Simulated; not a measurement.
Consider vertical energies of changing the electron count of C2H5ClGeS, SMILES [CH3][GeH]([Cl])[CH]=S (the Python package of the program (0.2.0)).

The script, `ip_c2h5clges.py`:
```python
# -*- coding: utf-8 -*-
from dataclasses import dataclass

import dft as az


@dataclass(frozen=True)
class RunConfig:
    basis: str = "def2-TZVP"
    xc: str = "pbe0"


opts = RunConfig()


def energy_of(molecule, charge=0, unpaired=0):
    calc = (
        molecule.calculation()
        .basis(gaussian=opts.basis)
        .functional(opts.xc)
    )
    if charge:
        calc = calc.charge(charge)
    if unpaired:
        calc = calc.spin("collinear", total=unpaired)
    return calc.run().report["free_energy_ev"]

mol = (
    az.Crystal.molecule()
    .atom("C", (-1.0737, -1.0238, -0.1332))
    .atom("Ge", (0.4834, -0.1189, 0.523))
    .atom("Cl", (2.1411, -1.4469, 0.2535))
    .atom("C", (0.8767, 1.5174, -0.4565))
    .atom("S", (-0.1621, 2.5569, -0.4371))
    .atom("H", (-1.9896, -0.2854, -0.0078))
    .atom("H", (-0.9711, -1.2033, -1.2199))
    .atom("H", (-1.2567, -1.9041, 0.4074))
    .atom("H", (0.3144, 0.2282, 2.0706))
    .atom("H", (1.7207, 1.6288, -0.9971))
)

parent = energy_of(mol, 0, 0)
cation = energy_of(mol, 1, 1)
print(f"E(N)   = {parent:.5f} eV")
print(f"E(N-1) = {cation:.5f} eV  (1 unpaired)")
print(f"vertical ionisation energy {cation - parent:.3f} eV")
```

What does it cost to change the electron count at this fixed geometry?

At this unrelaxed geometry removing an electron costs 8.53 eV.

The run itself:

`python ip_c2h5clges.py` gives:
```text
E(N)   = -82015.40693 eV
E(N-1) = -82006.88089 eV  (1 unpaired)
vertical ionisation energy 8.526 eV
```

What to keep in mind:
- Total energies depend on the basis set; only differences at equal settings carry meaning.
- The geometry is a force-field or estimated start, not a minimum of this method, and the basis set is short of its limit. All parts are taken at fixed geometry, without zero-point energy. At an unrelaxed start these energies can be a whole eV from those at the minimum, and a small affinity can change sign.
- Wall time of the script: 29 s on 1 thread of Intel(R) Xeon(R) Processor @ 2.30GHz (shared host), peak memory 0.93 GiB.
